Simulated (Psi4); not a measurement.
# InH3Cl− ([InClH3]-) at BLYP/def2-SVPD (core potential)

What is the vertical ionisation energy of InH3Cl− ([InClH3]-) at BLYP/def2-SVPD (core potential)? 

The calculation is run with Psi4 1.11.

15 further runs of the same task are left out: 12 that didn't finish, 3 set aside as unsound or not needed.

## (1) Starting point

The species is InH3Cl− (5 atoms), meant as a singlet with charge -1. As SMILES, `[H][In-]([H])([H])[Cl]`. Geometry: a GFN2-xTB relaxation, a rough one for these elements and not checked as a minimum.

Bond lengths: In1–Cl2 2.339 Å, In1–H3 1.697 Å, In1–H4 1.696 Å, In1–H5 1.697 Å. Angles: Cl2–In1–H3 106.6°, Cl2–In1–H4 106.7°, Cl2–In1–H5 106.7°, H3–In1–H4 111.9°, H3–In1–H5 112.2°, H4–In1–H5 112.2°.

## (2) A single-point energy at BLYP/def2-SVPD (core potential)

job.inp reads:

```
memory 1.6 GB

molecule m {
  -1 1
  In
  Cl 1 2.339482
  H 1 1.696865 2 106.60595
  H 1 1.695885 3 111.90013 2 116.3316
  H 1 1.696521 4 112.20044 3 -127.19058
  symmetry c1
  no_reorient
  no_com
}

set {
  basis                def2-SVPD
  puream               true
  e_convergence        1e-09
  d_convergence        1e-08
  scf_type             pk
  dft_radial_points    99
  dft_spherical_points 590
}

energy_value, wavefunction = energy("blyp", return_wfn=True)
oeprop(wavefunction, "MAYER_INDICES", "LOWDIN_CHARGES", "MULLIKEN_CHARGES")
```

Started as:

```console
$ psi4 -i job.inp -o job.out -n 1
```

job.out:

```text
[...]
    !!!  WARNING: ECP capability is in beta. Please check occupations closely.  !!!
[...]
  Running in c1 symmetry.
[...]
  Nuclear repulsion =  109.245152469583431
[...]
  Multiplicity = 1
[...]
  Nalpha       = 21
  Nbeta        = 21
[...]
    Number of basis functions: 83
[...]
   @RKS iter   1:  -651.67971545042712   -5.68882e-01   7.75762e-03 DIIS/ADIIS
[...]
   @RKS iter  10:  -652.00050899540747   -5.44560e-11   7.26669e-09 DIIS
[...]
    Orbital Energies [Eh]
    ---------------------
    Doubly Occupied:
       1A   -100.494995     2A     -8.959787     3A     -6.794535
       4A     -6.789960     5A     -6.789959     6A     -4.276123
       7A     -2.718076     8A     -2.713441     9A     -2.713433
      10A     -0.535849    11A     -0.483904    12A     -0.483861
      13A     -0.476125    14A     -0.476099    15A     -0.468057
      16A     -0.207864    17A     -0.097302    18A     -0.091109
      19A     -0.091008    20A     -0.047462    21A     -0.047176
[...]
  @RKS Final Energy:  -652.00050899540747
   => Energetics <=
    Nuclear Repulsion Energy =            109.2451524695834308
    One-Electron Energy =               -1198.2608780299542559
    Two-Electron Energy =                 483.2226729604221873
    DFT Exchange-Correlation Energy =     -46.2074563954588484
    Empirical Dispersion Energy =           0.0000000000000000
    VV10 Nonlocal Energy =                  0.0000000000000000
    Total Energy =                       -652.0005089954074720
[...]
 Multipole Moments:
 ------------------------------------------------------------------------------------
     Multipole            Electronic (a.u.)      Nuclear  (a.u.)        Total (a.u.)
 ------------------------------------------------------------------------------------
 L = 1.  Multiply by 2.5417464519 to convert [e a0] to [Debye]
 Dipole X            :          0.0091464           -0.0065474            0.0025990
 Dipole Y            :         -0.0106114            0.0071165           -0.0034949
 Dipole Z            :        -32.1274614           31.6860425           -0.4414189
 Magnitude           :                                                    0.4414404
[...]
  Mulliken Charges: (a.u.)
   Center  Symbol    Alpha    Beta     Spin     Total
       1    IN    10.72319 10.72319  0.00000 -0.44638
       2    CL     8.87125  8.87125  0.00000 -0.74251
       3     H     0.46855  0.46855  0.00000  0.06290
       4     H     0.46841  0.46841  0.00000  0.06317
       5     H     0.46859  0.46859  0.00000  0.06282
   Total alpha = 21.00000, Total beta = 21.00000, Total charge = -1.00000
  Lowdin Charges: (a.u.)
   Center  Symbol    Alpha    Beta     Spin     Total
       1    IN    10.48620 10.48620  0.00000  0.02761
[...]
```

Wall time 6.9 s (1 thread of Intel Xeon 6975P-C (Granite Rapids), shared host); peak memory 0.93 GiB.

## (3) Doublet neutral InH3Cl: energy and gradient at UBLYP/def2-SVPD (core potential)

clh3in.py reads:

```python
import psi4

psi4.set_memory(1600000000)
psi4.set_num_threads(1)
psi4.set_output_file('run.log', False)

molecule = psi4.geometry("""
0 2
In
Cl 1 2.339482
H 1 1.696865 2 106.60595
H 1 1.695885 3 111.90013 2 116.3316
H 1 1.696521 4 112.20044 3 -127.19058
units angstrom
symmetry c1
""")

psi4.set_options({
    'reference': 'uks',
    'puream': True,
    'e_convergence': 1e-09,
    'd_convergence': 1e-06,
    'scf_type': 'pk',
    'dft_radial_points': 99,
    'dft_spherical_points': 590,
    'maxiter': 100,
    'soscf': True,
    'soscf_start_convergence': 0.001,
})

energy_value, wavefunction = psi4.gradient("blyp/def2-SVPD", return_wfn=True)
psi4.oeprop(wavefunction, "WIBERG_LOWDIN_INDICES", "LOWDIN_CHARGES", "QUADRUPOLE")
print('gradient / Eh bohr^-1')
print(energy_value.np.round(6))
print(f'energy = {wavefunction.energy():.10f} Eh')
for k, v in sorted(psi4.core.scalar_variables().items()):
    print(f'{k:45s} {v:18.10f}')
```

Started as:

```console
$ python clh3in.py
```

run.log, cut to the lines that bear on the results:

```text
[...]
    !!!  WARNING: ECP capability is in beta. Please check occupations closely.  !!!
[...]
  Running in c1 symmetry.
[...]
  Nuclear repulsion =  109.245152469583431
[...]
  Multiplicity = 2
[...]
  Nalpha       = 21
  Nbeta        = 20
[...]
    Number of basis functions: 83
[...]
   @UKS iter   1:  -651.52041972674033   -4.11440e-01   7.18169e-03 ADIIS/DIIS
[...]
   @UKS iter  22:  -651.84943610571565   -5.61954e-10   1.64548e-07 SOKS, nmicro=conv
[...]
   @S^2 Observed:                7.578486704E-01
[...]
  @UKS Final Energy:  -651.84943610571565
   => Energetics <=
    Nuclear Repulsion Energy =            109.2451524695834308
    One-Electron Energy =               -1188.9573318115708389
    Two-Electron Energy =                 473.8005009005256625
    DFT Exchange-Correlation Energy =     -45.9377576642539154
    Empirical Dispersion Energy =           0.0000000000000000
    VV10 Nonlocal Energy =                  0.0000000000000000
    Total Energy =                       -651.8494361057156539
[...]
  -Total Gradient:
     Atom            X                  Y                   Z
    ------   -----------------  -----------------  -----------------
       1       -0.000706659556     0.012155171858     0.011944592863
       2       -0.000241584230     0.003465043291    -0.031582660903
       3       -0.000324970204    -0.037749280174     0.011554119615
       4        0.004320154234     0.011529962677     0.004251501636
       5       -0.003047291871     0.010598707632     0.003834737280
[...]
 Multipole Moments:
 ------------------------------------------------------------------------------------
     Multipole            Electronic (a.u.)      Nuclear  (a.u.)        Total (a.u.)
 ------------------------------------------------------------------------------------
 L = 1.  Multiply by 2.5417464519 to convert [e a0] to [Debye]
 Dipole X            :          0.0640759           -0.0065474            0.0575285
 Dipole Y            :         -1.1295862            0.0071165           -1.1224697
 Dipole Z            :        -32.6185166           31.6860425           -0.9324741
 Magnitude           :                                                    1.4603957
 L = 2.  Multiply by 1.3450342976 to convert [e a0^2] to [Debye ang]
 Quadrupole XX       :        -40.7500673           14.1563326          -26.5937347
 Quadrupole XY       :         -0.0744468           -0.0348672           -0.1093141
[...]
```

The script printed:

```text
gradient / Eh bohr^-1
[[-0.000707  0.012155  0.011945]
 [-0.000242  0.003465 -0.031583]
 [-0.000325 -0.037749  0.011554]
 [ 0.00432   0.01153   0.004252]
 [-0.003047  0.010599  0.003835]]
energy = -651.8494361057 Eh
CURRENT ENERGY                                   -651.8494361057
CURRENT REFERENCE ENERGY                         -651.8494361057
DD SOLVATION ENERGY                                 0.0000000000
DFT FUNCTIONAL TOTAL ENERGY                      -651.8494361057
DFT TOTAL ENERGY                                 -651.8494361057
DFT VV10 ENERGY                                     0.0000000000
DFT XC ENERGY                                     -45.9377576643
GRID ELECTRONS ALPHA                               21.0000003056
GRID ELECTRONS BETA                                20.0000002674
GRID ELECTRONS TOTAL                               41.0000005730
NUCLEAR REPULSION ENERGY                          109.2451524696
ONE-ELECTRON ENERGY                             -1188.9573318116
PCM POLARIZATION ENERGY                             0.0000000000
PE ENERGY                                           0.0000000000
SCF ITERATION ENERGY                             -651.8494361057
SCF ITERATIONS                                     22.0000000000
SCF TOTAL ENERGY                                 -651.8494361057
TWO-ELECTRON ENERGY                               473.8005009005
XC GRID RADIAL POINTS                              99.0000000000
XC GRID SPHERICAL POINTS                          590.0000000000
XC GRID TOTAL POINTS                           281054.0000000000
```

It took 1.7 min on 1 thread of Intel Xeon 6975P-C (Granite Rapids), shared host; peak memory 0.93 GiB.

## (4) What came out

Level: BLYP/def2-SVPD (core potential).

| quantity | value |
| --- | --- |
| singlet InH3Cl−: total energy | -652.00051 Eh |
| singlet InH3Cl−: HOMO energy | -1.28 eV |
| singlet InH3Cl−: LUMO energy | 3.35 eV |
| singlet InH3Cl−: HOMO–LUMO gap (to an unbound level, set by the basis) | 4.64 eV |
| doublet neutral InH3Cl: total energy | -651.84944 Eh |
| doublet neutral InH3Cl: dipole moment | 3.71 D |
| doublet neutral InH3Cl: HOMO energy (highest over α and β) | -6.97 eV |
| doublet neutral InH3Cl: LUMO energy (lowest over α and β) | -6.76 eV |
| doublet neutral InH3Cl: ⟨S²⟩ | 0.758 |
| doublet neutral InH3Cl: largest force on an atom | 2.030 eV/Å |
| vertical detachment energy (to the doublet neutral) | 4.111 eV |

In words: The vertical ionisation energy comes to 4.11 eV (95 kcal/mol). −ε(HOMO) before ionisation, 1.28 eV, is 2.83 eV below this ionisation energy. Mulliken charges (singlet InH3Cl−) run from -0.74 on Cl2 to +0.06 on H4; in a basis this large or diffuse they mean little.
